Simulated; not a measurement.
# An S vacancy in zincblende ZnS, 63 atoms, charge +2, part 2 of 2

PAW.

### 5 Single point with HSE06

Contents of in.yaml:

```yaml
crystal:
  lattice:
    - [10.712536, 0.000000, 0.000000]
    - [0.000000, 10.712536, 0.000000]
    - [0.000000, 0.000000, 10.712536]
  atoms:
    - { symbol: Zn, position: [0.001443, 0.000992, 0.999725] }
    - { symbol: Zn, position: [0.000818, 0.997432, 0.499394] }
    - { symbol: Zn, position: [0.006696, 0.500392, 0.005023] }
    - { symbol: Zn, position: [0.007713, 0.501055, 0.495416] }
    - { symbol: Zn, position: [0.499598, 0.000559, 0.997448] }
    - { symbol: Zn, position: [0.501456, 0.006160, 0.503482] }
    - { symbol: Zn, position: [0.479584, 0.523504, 0.005412] }
    - { symbol: Zn, position: [0.495510, 0.482694, 0.521694] }
    - { symbol: Zn, position: [0.254623, 0.248635, 0.999555] }
    - { symbol: Zn, position: [0.235062, 0.238617, 0.488367] }
    - { symbol: Zn, position: [0.238013, 0.758391, 0.008233] }
    - { symbol: Zn, position: [0.254725, 0.749830, 0.498409] }
    - { symbol: Zn, position: [0.777846, 0.222074, 0.028483] }
    - { symbol: Zn, position: [0.755423, 0.249328, 0.499090] }
    - { symbol: Zn, position: [0.754234, 0.749828, 0.999526] }
    - { symbol: Zn, position: [0.777851, 0.778774, 0.471747] }
    - { symbol: Zn, position: [0.250011, 0.999065, 0.248803] }
    - { symbol: Zn, position: [0.261270, 0.005217, 0.750762] }
    - { symbol: Zn, position: [0.261260, 0.501029, 0.255031] }
    - { symbol: Zn, position: [0.235234, 0.497566, 0.747295] }
    - { symbol: Zn, position: [0.751038, 0.999844, 0.249519] }
    - { symbol: Zn, position: [0.741710, 0.002296, 0.749035] }
    - { symbol: Zn, position: [0.741721, 0.499302, 0.252047] }
    - { symbol: Zn, position: [0.784897, 0.497722, 0.747346] }
    - { symbol: Zn, position: [0.000850, 0.249670, 0.247101] }
    - { symbol: Zn, position: [0.007647, 0.245664, 0.750743] }
    - { symbol: Zn, position: [0.001444, 0.750065, 0.250824] }
    - { symbol: Zn, position: [0.006685, 0.755318, 0.750139] }
    - { symbol: Zn, position: [0.501346, 0.253685, 0.255955] }
    - { symbol: Zn, position: [0.495366, 0.271987, 0.732456] }
    - { symbol: Zn, position: [0.499545, 0.747761, 0.250241] }
    - { symbol: Zn, position: [0.479700, 0.755373, 0.773209] }
    - { symbol: S, position: [0.126776, 0.125416, 0.123036] }
    - { symbol: S, position: [0.124969, 0.116504, 0.625777] }
    - { symbol: S, position: [0.127790, 0.623578, 0.132964] }
    - { symbol: S, position: [0.123245, 0.630061, 0.621082] }
    - { symbol: S, position: [0.622030, 0.124328, 0.127416] }
    - { symbol: S, position: [0.624755, 0.133806, 0.626437] }
    - { symbol: S, position: [0.625466, 0.624934, 0.120313] }
    - { symbol: S, position: [0.381384, 0.375093, 0.122267] }
    - { symbol: S, position: [0.343191, 0.367028, 0.616667] }
    - { symbol: S, position: [0.376442, 0.875068, 0.124725] }
    - { symbol: S, position: [0.381485, 0.872455, 0.624909] }
    - { symbol: S, position: [0.872487, 0.379690, 0.126599] }
    - { symbol: S, position: [0.889499, 0.369401, 0.619081] }
    - { symbol: S, position: [0.876498, 0.875027, 0.124784] }
    - { symbol: S, position: [0.872507, 0.876877, 0.629374] }
    - { symbol: S, position: [0.374959, 0.123213, 0.373051] }
    - { symbol: S, position: [0.387824, 0.136204, 0.870980] }
    - { symbol: S, position: [0.387853, 0.621287, 0.385930] }
    - { symbol: S, position: [0.349638, 0.628220, 0.878016] }
    - { symbol: S, position: [0.877283, 0.123460, 0.373148] }
    - { symbol: S, position: [0.873210, 0.123473, 0.871441] }
    - { symbol: S, position: [0.873234, 0.621700, 0.373195] }
    - { symbol: S, position: [0.885680, 0.628199, 0.877905] }
    - { symbol: S, position: [0.124907, 0.376053, 0.366224] }
    - { symbol: S, position: [0.123217, 0.371309, 0.879743] }
    - { symbol: S, position: [0.126823, 0.873360, 0.375208] }
    - { symbol: S, position: [0.127870, 0.883150, 0.873363] }
    - { symbol: S, position: [0.624821, 0.376634, 0.383527] }
    - { symbol: S, position: [0.580231, 0.489338, 0.738803] }
    - { symbol: S, position: [0.622044, 0.877684, 0.373996] }
    - { symbol: S, position: [0.625419, 0.870562, 0.874569] }
  symmetry: { detect: false }
kpoints:
  mp_grid: { grid: [1, 1, 1], shift: [0.25, 0.25, 0.25] }
hamiltonian:
  xc: hse06
total_charge: 2
scf:
  occupations: { method: fermi_dirac, width: 0.01 }
output:
  forces: true
  eigenvalues: true
  populations: true
  charged_corrections: { epsilon: 8.3 }
  eigenstates: { kpoints: [[0.25, 0.25, 0.25]], e_range: [-6.0, 6.0], localisation: true }
```

Run with:

```bash
$ dft run in.yaml --threads 8 --pin off --max-ram 118750MiB --runs-dir r --events-out ev --progress --plain --backend cuda --devices 0, --max-vram 170GiB
```

From the report of the run (the log itself wasn't saved):

```
                   item             value
            plane waves             23871
               k points                 1
                  bands               347
              electrons               568
         SCF iterations                22
   outer exchange loops                 2
       free energy (eV)      -134254.7926
E at zero smearing (eV)      -134254.7926
      Fermi energy (eV)             6.965
   largest force (eV/Å)  0.086 on atom 16
     monopole term (eV)             0.919
```

Wall time 22 s (1 × NVIDIA GB200 with 8 threads of Arm Neoverse-V2, shared host); peak host memory 4 GiB.

Top filled level 5.089 eV, lowest empty level 8.840 eV: 3.75 eV apart at the single k point (¼, ¼, ¼).

The states next to the gap (eigenstates.tsv), from the top filled level:

```
level (eV)  spin  filling  atoms sharing it  main element  its share  largest atom
     -0.48  both     2.00              39.0             S       0.77             –
     -0.42  both     2.00              39.0             S       0.77             –
     -0.34  both     2.00              26.4             S       0.77    S61 (0.12)
     -0.18  both     2.00              10.2             S       0.76    S61 (0.22)
     -0.06  both     2.00              38.6             S       0.78             –
      0.00  both     2.00              29.3             S       0.79    S61 (0.12)
      3.75  both     0.00              22.2            Zn       0.62             –
      4.18  both     0.00              22.4            Zn       0.66   Zn24 (0.12)
```

### 6 Results

This closing draws on all 2 parts.

| level | time | top filled to lowest empty (eV) |
| --- | --- | --- |
| PBEsol, relaxation | 4.5 s (GPU) | 2.82 |
| HSE06 | 21 s (GPU) | 3.88 |
| HSE06, at the band's top | 22 s (GPU) | 3.75 |

```
                   quantity                             value
                 relaxation  5 recorded steps, 1.97 eV gained
              largest shift                      0.59 Å (Zn8)
barrier forwards, backwards                     1.73, 1.73 eV
                       jump                       S by 3.84 Å
            band iterations                                13
    top less start by HSE06                           1.70 eV
```

**Reading.** The relaxation lowers the energy by 1.97 eV; the largest shift is 0.59 Å (Zn8). The PBEsol barrier is 1.73 eV forwards and 1.73 eV back, about 67 times kT at 300 K, without charge corrections. The cell's size and k points aren't converged for it. The top is a first-order saddle. On the same two geometries HSE06 gives 1.70 eV. At the same k points, PBEsol gives a spacing 1.06 eV smaller than the 3.88 eV of HSE06. In a defect cell this spacing can involve defect levels, so it need not be the gap.
